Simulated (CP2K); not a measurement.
# C2HClFIn (SMILES C#[C][In]([F])[Cl]): revPBE-D3(BJ)/TZV2P-MOLOPT-PBE-GTH (core potential)

What is the energy change on altering one bond length of C2HClFIn at revPBE-D3(BJ)/TZV2P-MOLOPT-PBE-GTH (core potential)? 

Program for the calculation: CP2K 2026.2.

7 further runs of the same task are left out: 3 that didn't finish, 4 set aside as unsound or not needed.

**1. The structure to begin with**

C2HClFIn: 6 atoms, total charge 0, spin state singlet. As SMILES, `C#[C][In]([F])[Cl]`. The coordinates come from a PBE0-D4/def2-TZVP relaxation.

Bond lengths: C1–C2 1.206 Å, C2–In3 2.048 Å, In3–F4 1.933 Å, In3–Cl5 2.293 Å, C1–H6 1.067 Å. Angles: C1–C2–In3 179.4°, C2–In3–F4 120.7°, C2–In3–Cl5 127.6°, F4–In3–Cl5 111.7°, C2–C1–H6 179.8°.

**2. The energy at revPBE-D3(BJ)/TZV2P-MOLOPT-PBE-GTH (core potential)**

Input file job.inp:

```
&GLOBAL
  PROJECT_NAME job
  RUN_TYPE ENERGY
  PRINT_LEVEL MEDIUM
&END

&FORCE_EVAL
  METHOD QS
  &DFT
    BASIS_SET_FILE_NAME BASIS_MOLOPT_UZH
    POTENTIAL_FILE_NAME POTENTIAL_UZH
    &QS
      METHOD GPW
      EPS_DEFAULT 1.0E-10
    &END
    # real-space grids
    &MGRID
      CUTOFF 400
      REL_CUTOFF 50
      NGRIDS 4
    &END
    # no periodic images
    &POISSON
      PERIODIC NONE
      POISSON_SOLVER MULTIPOLE
    &END
    &SCF
      SCF_GUESS ATOMIC
      EPS_SCF 1.0E-06
      MAX_SCF 100
      ADDED_MOS 5
      &DIAGONALIZATION
        ALGORITHM STANDARD
      &END
      &MIXING
        METHOD BROYDEN_MIXING
        ALPHA 0.3
        NBUFFER 8
      &END
    &END
    # functional
    &XC
      &XC_FUNCTIONAL
        &PBE
          PARAMETRIZATION REVPBE
        &END
      &END
      &VDW_POTENTIAL
        POTENTIAL_TYPE PAIR_POTENTIAL
        &PAIR_POTENTIAL
          TYPE DFTD3(BJ)
          PARAMETER_FILE_NAME dftd3.dat
          REFERENCE_FUNCTIONAL revPBE
          R_CUTOFF 15
        &END
      &END
    &END
    &PRINT
      &MOMENTS
        PERIODIC F
        REFERENCE COM
        MAX_MOMENT 1
      &END
      &MO ON
        ENERGIES T
        OCCUPATION_NUMBERS T
        NDIGITS 6
        &EACH
          QS_SCF 0
        &END
        ADD_LAST NUMERIC
      &END
      &HIRSHFELD OFF
      &END
    &END
  &END
  # structure
  &SUBSYS
    &CELL
      ABC 10.4 9.9 12.5
      PERIODIC NONE
    &END
    &COORD
      SCALED T
      C    0.61003365   0.57261111   0.64810400
      C    0.54759135   0.55036869   0.56873600
      In   0.44233173   0.51442929   0.43326400
      F    0.33485096   0.35575253   0.42214400
      Cl   0.43238942   0.64424747   0.28156800
      H    0.66514904   0.59201515   0.71843200
    &END
    &KIND C
      BASIS_SET TZV2P-MOLOPT-PBE-GTH-q4
      POTENTIAL GTH-PBE-q4
    &END
    &KIND In
      BASIS_SET TZV2P-MOLOPT-PBE-GTH-q13
      POTENTIAL GTH-PBE-q13
    &END
    &KIND F
      BASIS_SET TZV2P-MOLOPT-PBE-GTH-q7
      POTENTIAL GTH-PBE-q7
    &END
    &KIND Cl
      BASIS_SET TZV2P-MOLOPT-PBE-GTH-q7
      POTENTIAL GTH-PBE-q7
    &END
    &KIND H
      BASIS_SET TZV2P-MOLOPT-PBE-GTH-q1
      POTENTIAL GTH-PBE-q1
    &END
  &END
&END
```

Started as:

```console
$ OMP_NUM_THREADS=1 cp2k.psmp job.inp > job.out
```

What it wrote:

```text
CP2K| version string:                                       CP2K version 2026.2
 CP2K| Input file name                                                   job.inp

 GLOBAL| Basis set file name                                    BASIS_MOLOPT_UZH
 GLOBAL| Potential file name                                       POTENTIAL_UZH
 GLOBAL| Coordinate file name                                      __STD_INPUT__
 GLOBAL| Method name                                                        CP2K
 GLOBAL| Project name                                                        job
 GLOBAL| Run type                                                         ENERGY
 GLOBAL| FFT library                                                       FFTW3
 GLOBAL| Diagonalization library                                       ScaLAPACK
 GLOBAL| Global print level                                               MEDIUM
 GLOBAL| Total number of message passing processes                             1
 GLOBAL| Number of threads for this process                                    1
 GLOBAL| CPU model name                                                  UNKNOWN

 CELL| Volume [angstrom^3]:                                          1287.000000
 CELL| Vector a [angstrom]:      10.400     0.000     0.000   |a| =    10.400000
 CELL| Vector b [angstrom]:       0.000     9.900     0.000   |b| =     9.900000
 CELL| Vector c [angstrom]:       0.000     0.000    12.500   |c| =    12.500000
 CELL| Angle (b,c), alpha [degree]:                                    90.000000
 CELL| Angle (a,c), beta  [degree]:                                    90.000000
 CELL| Angle (a,b), gamma [degree]:                                    90.000000
 CELL| Numerically orthorhombic:                                             YES
 CELL| Periodicity                                                          NONE

 GENERATE|  Preliminary Number of Bonds generated:                             0
 GENERATE|  Achieved consistency in connectivity generation.

 PW_GRID| Information for grid number                                          1
 PW_GRID| Cutoff [a.u.]                                                     20.4
 PW_GRID| spherical cutoff:                                                   NO
 PW_GRID|   Bounds   1              0      49                Points:          50
 PW_GRID|   Bounds   2              0      49                Points:          50
 PW_GRID|   Bounds   3              0      49                Points:          50
 PW_GRID| Volume element (a.u.^3)  0.6948E-01     Volume (a.u.^3)      8685.1066
 PW_GRID| Grid span                                                    HALFSPACE

 DFT| Spin restricted Kohn-Sham (RKS) calculation                            RKS
 DFT| Multiplicity                                                             1
 DFT| Number of spin states                                                    1
 DFT| Charge                                                                   0
 DFT| Self-interaction correction (SIC)                                       NO
 DFT| Cutoffs: density                                              1.000000E-10
 DFT|          gradient                                             1.000000E-10
 DFT|          tau                                                  1.000000E-10
 DFT|          cutoff_smoothing_range                               0.000000E+00
 DFT| XC density smoothing                                                  NONE
 DFT| XC derivatives                                                          PW

 FUNCTIONAL| PBE:

 vdW POTENTIAL|                                                   Pair Potential
 vdW POTENTIAL|          DFT-D3 (Version 3.1)
 vdW POTENTIAL|          Potential Form: S. Grimme et al, JCP 132: 154104 (2010)
 vdW POTENTIAL|          BJ Damping: S. Grimme et al, JCC 32: 1456 (2011)
 vdW POTENTIAL|          Cutoff Radius [Bohr]:                             28.35
 vdW POTENTIAL|          s6 Scaling Factor:                               1.0000
 vdW POTENTIAL|          a1 Damping Factor:                               0.5238
 vdW POTENTIAL|          s8 Scaling Factor:                               2.3550
 vdW POTENTIAL|          a2 Damping Factor:                               3.5016
 vdW POTENTIAL|          Cutoff for CN calculation:                   0.1000E-05

 QS| Method:                                                                 GPW
 QS| Density plane wave grid type                        NON-SPHERICAL FULLSPACE
 QS| Number of grid levels:                                                    4
 QS| Density cutoff [a.u.]:                                                200.0
 QS| Multi grid cutoff [a.u.]: 1) grid level                               200.0
 QS|                           2) grid level                                66.7
 QS|                           3) grid level                                22.2
 QS|                           4) grid level                                 7.4
 QS| Grid level progression factor:                                          3.0
 QS| Relative density cutoff [a.u.]:                                        25.0
 QS| Interaction thresholds: eps_pgf_orb:                                1.0E-05
 QS|                         eps_filter_matrix:                          0.0E+00
 QS|                         eps_core_charge:                            1.0E-12
 QS|                         eps_rho_gspace:                             1.0E-10
 QS|                         eps_rho_rspace:                             1.0E-10
 QS|                         eps_gvg_rspace:                             1.0E-05
 QS|                         eps_ppl:                                    1.0E-02
[... 179 lines left out ...]
  Step     Update method      Time    Convergence         Total energy    Change
[... 1 line left out ...]
  Decoupling Energy:                                               0.0001025822
[... 1 line left out ...]
  Decoupling Energy:                                               0.0001195590
[... 1 line left out ...]
  Decoupling Energy:                                               0.0001590645
[... 1 line left out ...]
  Decoupling Energy:                                               0.0002040286
[... 1 line left out ...]
  Decoupling Energy:                                               0.0002473065
[... 1 line left out ...]
  Decoupling Energy:                                               0.0002695253
[... 1 line left out ...]
  Decoupling Energy:                                               0.0002905828
[... 1 line left out ...]
  Decoupling Energy:                                               0.0003169129
[... 1 line left out ...]
  Decoupling Energy:                                               0.0003326402
[... 1 line left out ...]
  Decoupling Energy:                                               0.0003464147
[... 1 line left out ...]
  Decoupling Energy:                                               0.0003513559
[... 1 line left out ...]
  Decoupling Energy:                                               0.0003522516
[... 1 line left out ...]
  Decoupling Energy:                                               0.0003531515
[... 1 line left out ...]
  Decoupling Energy:                                               0.0003535476
[... 1 line left out ...]
  Decoupling Energy:                                               0.0003536503
[... 1 line left out ...]
  Decoupling Energy:                                               0.0003537882
[... 1 line left out ...]
  Decoupling Energy:                                               0.0003539016
[... 1 line left out ...]
  Decoupling Energy:                                               0.0003539035
[... 1 line left out ...]
  Decoupling Energy:                                               0.0003539238
[... 1 line left out ...]
  Decoupling Energy:                                               0.0003539552
[... 1 line left out ...]
  Decoupling Energy:                                               0.0003539269
[... 1 line left out ...]
  Decoupling Energy:                                               0.0003538997
[... 1 line left out ...]
  Decoupling Energy:                                               0.0003538876
[... 1 line left out ...]
  Decoupling Energy:                                               0.0003538874
[... 2 lines left out ...]
  *** SCF run converged in    24 steps ***

  Electronic density on regular grids:        -35.9999999796        0.0000000204
  Core density on regular grids:               35.9999999973       -0.0000000027
  Total charge density on r-space grids:        0.0000000177
  Total charge density g-space grids:           0.0000000177

  Overlap energy of the core charge distribution:               0.00001420275922
  Self energy of the core charge distribution:               -216.08695236006216
  Core Hamiltonian energy:                                     62.80674548227581
  Hartree energy:                                              64.59408634127320
  Exchange-correlation energy:                                -18.85233166239350
  Dispersion energy:                                           -0.01000157903802

  Total energy:                                              -107.54843957518545

 MO| EIGENVALUES AND OCCUPATION NUMBERS
 MO|
 MO|  Index      Eigenvalue [a.u.]        Eigenvalue [eV]             Occupation
 MO|      1              -1.023915             -27.862150               2.000000
 MO|      2              -0.779961             -21.223805               2.000000
 MO|      3              -0.755664             -20.562652               2.000000
[... 19 lines of this table left out ...]
 MO|     23               0.038276               1.041556               0.000000
 MO| Sum:                                                              36.000000
 MO| E(Fermi):           -0.280246 a.u.         -7.625884 eV
 MO| Band gap:            0.179248 a.u.          4.877599 eV

 !-----------------------------------------------------------------------------!
                     Mulliken Population Analysis

 #  Atom  Element  Kind  Atomic population                           Net charge
       1     C        1          4.154919                             -0.154919
       2     C        1          4.131830                             -0.131830
       3     In       2         11.897571                              1.102429
       4     F        3          7.509084                             -0.509084
       5     Cl       4          7.374879                             -0.374879
       6     H        5          0.931716                              0.068284
 # Total charge                             36.000000                 -0.000000

 !-----------------------------------------------------------------------------!

 ELECTRIC/MAGNETIC MOMENTS
  Reference Point [Bohr]              8.80534636      9.89335630     10.10132682
  Charges
    Electronic=    -36.00000000    Core=    36.00000000    Total=     0.00000000
  Dipoles are based on the traditional operator.
  Dipole moment [Debye]
    X=  0.1864837E+01 Y=  0.1112751E+01 Z=  0.2249094E+01  Total=      3.1263809

 ENERGY| Total FORCE_EVAL ( QS ) energy [hartree]           -107.548439575185455

 MEMORY| Estimated peak process memory [MiB]                                1727

 -------------------------------------------------------------------------------
 ----                             MULTIGRID INFO                            ----
 -------------------------------------------------------------------------------
 count for grid        1:          86538          cutoff [a.u.]          200.00
 count for grid        2:          64539          cutoff [a.u.]           66.67
 count for grid        3:          34824          cutoff [a.u.]           22.22
 count for grid        4:          12569          cutoff [a.u.]            7.41
 total gridlevel count  :         198470

 -------------------------------------------------------------------------------
 -                                                                             -
 -                                T I M I N G                                  -
 -                                                                             -
 -------------------------------------------------------------------------------
 SUBROUTINE                       CALLS  ASD         SELF TIME        TOTAL TIME
                                MAXIMUM       AVERAGE  MAXIMUM  AVERAGE  MAXIMUM
 CP2K                                 1  1.0    0.139    0.139   39.096   39.096
 qs_energies                          1  2.0    0.000    0.000   38.308   38.308
 scf_env_do_scf                       1  3.0    0.000    0.000   37.680   37.680
 scf_env_do_scf_inner_loop           24  4.0    0.002    0.002   37.680   37.680
 qs_ks_update_qs_env                 24  5.0    0.000    0.000   27.549   27.549
 rebuild_ks_matrix                   24  6.0    0.000    0.000   27.548   27.548
 qs_ks_build_kohn_sham_matrix        24  7.0    0.003    0.003   27.548   27.548
 qs_vxc_create                       24  8.0    0.000    0.000   21.726   21.726
 xc_vxc_pw_create                    24  9.0    0.248    0.248   21.725   21.725
 fft_wrap_pw1pw2                    437 10.1    0.007    0.007   19.308   19.308
 fft_wrap_pw1pw2_200                290 11.4    2.741    2.741   18.715   18.715
 xc_rho_set_and_dset_create          24 10.0    0.171    0.171   13.837   13.837
 xc_pw_derive                       144 11.0    0.001    0.001   10.387   10.387
 fft3d_s                            438 12.1    9.424    9.424    9.433    9.433
 xc_functional_eval                  24 11.0    0.000    0.000    9.242    9.242
 -------------------------------------------------------------------------------

 -------------------------------------------------------------------------------
```

Wall time 39 s (1 thread of Arm Neoverse V2, shared host); peak memory 1.7 GiB.

(Continued in part 2 of 2.)
